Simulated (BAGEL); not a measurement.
# singlet [SnH3O2]+, step by step

We compute the energy (singlet [SnH3O2]+, HF/ANO-RCC-VDZP), then the energy (doublet SnH3O2, NEVPT2(3,2)/ANO-RCC-VDZP) of H3O2Sn. 

Program for the calculation: BAGEL 1.2.2.

### 1 Starting point

The species is [SnH3O2]+ (6 atoms), meant as a singlet with charge +1. SMILES of the parent species: `[OH][SnH][OH]`. The Sn2–H5 distance was set to 2.796 Å, away from the relaxed value. That shape belongs to the parent species and isn't relaxed for this state. At this shape a bond of the SMILES string is far longer than usual.

Bond lengths: O1–Sn2 1.978 Å, Sn2–O3 1.963 Å, O1–H4 0.960 Å, O3–H6 0.962 Å. Angles: O1–Sn2–O3 99.7°, Sn2–O1–H4 115.0°, Sn2–O3–H6 112.0°.

### 2 The energy at HF/ANO-RCC-VDZP (DKH2, density fitting with AutoAux) (run 1)

Contents of input.json:

```json
{ "bagel" : [

{
  "title" : "molecule",
  "basis" : "ano-rcc-vdzp.json",
  "df_basis" : "ano-rcc-vdzp-autoaux.json",
  "angstrom" : true,
  "dkh" : true,
  "geometry" : [
    { "atom" : "O", "xyz" : [      -1.075261,      -1.718854,      -0.242580 ] },
    { "atom" : "Sn", "xyz" : [       0.590039,      -0.731654,      -0.648780 ] },
    { "atom" : "O", "xyz" : [       1.586939,      -1.072454,       1.007520 ] },
    { "atom" : "H", "xyz" : [      -1.678961,      -1.817554,      -0.982780 ] },
    { "atom" : "H", "xyz" : [       0.128600,       2.026100,      -0.624300 ] },
    { "atom" : "H", "xyz" : [       1.355739,      -1.920154,       1.398920 ] }
  ]
},

{ "title" : "hf", "charge" : 1 },

{ "title" : "print", "file" : "orbitals.molden", "orbitals" : true }

]}
```

The basis set ANO-RCC-VDZP is read from a file made from the Basis Set Exchange's data (not shown).

Launch:

```bash
BAGEL_NUM_THREADS=1 BAGEL input.json > input.out
```

Log:

```text
* using 1 threads per process

  ===============================================================
  ===============================================================

  *** Geometry ***

  { "atom" : "O", "xyz" : [     -2.031949,     -3.248163,     -0.458410 ] },
  { "atom" : "Sn", "xyz" : [      1.115012,     -1.382626,     -1.226017 ] },
  { "atom" : "O", "xyz" : [      2.998880,     -2.026644,      1.903937 ] },
  { "atom" : "H", "xyz" : [     -3.172776,     -3.434679,     -1.857185 ] },
  { "atom" : "H", "xyz" : [      0.243019,      3.828774,     -1.179756 ] },
  { "atom" : "H", "xyz" : [      2.561975,     -3.628565,      2.643576 ] },

  Number of auxiliary basis functions:      972

  Since a DF basis is specified, we compute 2- and 3-index integrals:
    o Being stored without compression. Storage requirement is 0.058 GB

  Number of basis functions:       86
  Number of electrons      :       69

    * METHOD: MOLECULE                             1.77

  *** RHF ***

  === Nuclear Repulsion ===
   270.5086804590

      * DIIS with orbital gradients will be used.

  === RHF iteration (ano-rcc-vdzp.json) ===
      0      -6323.06294510          0.03237186           0.31
      1      -6322.34251257          0.04674469           0.30
      2      -6323.61553574          0.00553866           0.31
      3      -6323.64935490          0.00162645           0.30
      4      -6323.65346965          0.00074546           0.31
      5      -6323.65469640          0.00038697           0.31
      6      -6323.65507991          0.00020407           0.31
      7      -6323.65515139          0.00008731           0.31
      8      -6323.65516965          0.00003329           0.30
      9      -6323.65517243          0.00001261           0.30
     10      -6323.65517279          0.00000622           0.29
     11      -6323.65517288          0.00000297           0.30
     12      -6323.65517290          0.00000172           0.29
     13      -6323.65517290          0.00000085           0.30
     14      -6323.65517291          0.00000041           0.32
     15      -6323.65517291          0.00000020           0.30
     16      -6323.65517291          0.00000010           0.31
     17      -6323.65517291          0.00000005           0.31
     18      -6323.65517291          0.00000003           0.33
     19      -6323.65517291          0.00000002           0.32
     20      -6323.65517291          0.00000001           0.31
    * SCF iteration converged.

    * Permanent dipole moment:
           (    0.209202,    -1.164796,     1.681129) a.u.

    * METHOD: HF                                   7.88

    * METHOD: PRINT                                0.02

  ===============================================================
```

It took 9.9 s on 1 thread of Arm Neoverse V1, shared host; peak memory 0.23 GiB.

### 3 Doublet neutral SnH3O2: a single-point energy at NEVPT2(3,2)/ANO-RCC-VDZP (DKH2, density fitting with AutoAux) (run 2)

Contents of input.json:

```json
{ "bagel": [

{
  "title": "molecule",
  "basis": "ano-rcc-vdzp.json",
  "df_basis": "ano-rcc-vdzp-autoaux.json",
  "angstrom": "true",
  "dkh": "true",
  "geometry": [
    { "atom": "O", "xyz": [   -1.075261,   -1.718854,   -0.242580 ] },
    { "atom": "Sn", "xyz": [    0.590039,   -0.731654,   -0.648780 ] },
    { "atom": "O", "xyz": [    1.586939,   -1.072454,    1.007520 ] },
    { "atom": "H", "xyz": [   -1.678961,   -1.817554,   -0.982780 ] },
    { "atom": "H", "xyz": [    0.128600,    2.026100,   -0.624300 ] },
    { "atom": "H", "xyz": [    1.355739,   -1.920154,    1.398920 ] }
  ]
},
{ "title": "hf", "charge": 1 },
{ "title": "casscf", "nstate": 1, "nact": 2, "nclosed": 33, "nspin": 1, "active": [34, 35], "maxiter": 200, "natocc": "true" },
{
  "title": "nevpt2",
  "nstate": 1,
  "nact": 2,
  "nclosed": 33,
  "nspin": 1,
  "active": [34, 35],
  "maxiter": 200,
  "natocc": "true",
  "ncore": 20
},
{ "title": "print", "file": "orbitals.molden", "orbitals": "true" }

]}
```

The basis set ANO-RCC-VDZP is read from a file made from the Basis Set Exchange's data (not shown).

Launch:

```bash
BAGEL_NUM_THREADS=1 BAGEL input.json > input.out
```

Log:

```text
* using 1 threads per process

  ===============================================================
  ===============================================================

  *** Geometry ***

  { "atom" : "O", "xyz" : [     -2.031949,     -3.248163,     -0.458410 ] },
  { "atom" : "Sn", "xyz" : [      1.115012,     -1.382626,     -1.226017 ] },
  { "atom" : "O", "xyz" : [      2.998880,     -2.026644,      1.903937 ] },
  { "atom" : "H", "xyz" : [     -3.172776,     -3.434679,     -1.857185 ] },
  { "atom" : "H", "xyz" : [      0.243019,      3.828774,     -1.179756 ] },
  { "atom" : "H", "xyz" : [      2.561975,     -3.628565,      2.643576 ] },

  Number of auxiliary basis functions:      972

  Since a DF basis is specified, we compute 2- and 3-index integrals:
    o Being stored without compression. Storage requirement is 0.058 GB

  Number of basis functions:       86
  Number of electrons      :       69

    * METHOD: MOLECULE                             1.79

  *** RHF ***

  === Nuclear Repulsion ===
   270.5086804590

      * DIIS with orbital gradients will be used.

  === RHF iteration (ano-rcc-vdzp.json) ===
      0      -6323.06294510          0.03237186           0.32
      1      -6322.34251257          0.04674469           0.31
      2      -6323.61553574          0.00553866           0.31
      3      -6323.64935490          0.00162645           0.30
      4      -6323.65346965          0.00074546           0.28
      5      -6323.65469640          0.00038697           0.29
      6      -6323.65507991          0.00020407           0.29
      7      -6323.65515139          0.00008731           0.30
      8      -6323.65516965          0.00003329           0.30
      9      -6323.65517243          0.00001261           0.31
     10      -6323.65517279          0.00000622           0.32
     11      -6323.65517288          0.00000297           0.30
     12      -6323.65517290          0.00000172           0.30
     13      -6323.65517290          0.00000085           0.31
     14      -6323.65517291          0.00000041           0.32
     15      -6323.65517291          0.00000020           0.33
     16      -6323.65517291          0.00000010           0.31
     17      -6323.65517291          0.00000005           0.31
     18      -6323.65517291          0.00000003           0.30
     19      -6323.65517291          0.00000002           0.29
     20      -6323.65517291          0.00000001           0.30
    * SCF iteration converged.

    * Permanent dipole moment:
           (    0.209202,    -1.164796,     1.681129) a.u.

    * METHOD: HF                                   7.82

  ---------------------------
      CASSCF calculation
  ---------------------------

    ==== Active orbitals : =====
         Orbital 34
         Orbital 35
    ============================

    * nstate   :      1
    * nclosed  :     33
    * nact     :      2
    * nvirt    :     51
  === CASSCF iteration (ano-rcc-vdzp.json) ===

    * Using the second-order algorithm

      0  0     -6324.00231590     1.16e-02      0.11

      1  0     -6324.04082681     2.04e-03      1.44

      2  0     -6324.04264352     1.78e-02      1.37

      3  0     -6324.04275227     3.23e-03      1.62

      4  0     -6324.04271681     1.50e-02      1.87

      5  0     -6324.04276672     9.73e-04      4.04

      6  0     -6324.04276812     1.66e-03      3.35

      7  0     -6324.04276988     1.25e-03      2.10

      8  0     -6324.04277110     1.05e-03      2.07

      9  0     -6324.04277180     1.19e-03      2.16

  ERROR: EXCEPTION RAISED:  max size reached in AugHess
```

Run time: 37 s. Hardware: 1 thread of Arm Neoverse V1, shared host; peak memory 0.26 GiB.

The run stopped without converging.

### 4 What came out

| quantity | value |
| --- | --- |
| run 1, HF/ANO-RCC-VDZP: total energy | -6323.65517 Eh |
| run 1, HF/ANO-RCC-VDZP: HOMO energy | -16.40 eV |
| run 1, HF/ANO-RCC-VDZP: LUMO energy | -8.99 eV |
| run 1, HF/ANO-RCC-VDZP: HOMO–LUMO gap | 7.41 eV |
| doublet neutral SnH3O2 | no result (not converged) |

What this shows: 1 of the 2 runs did not end normally.
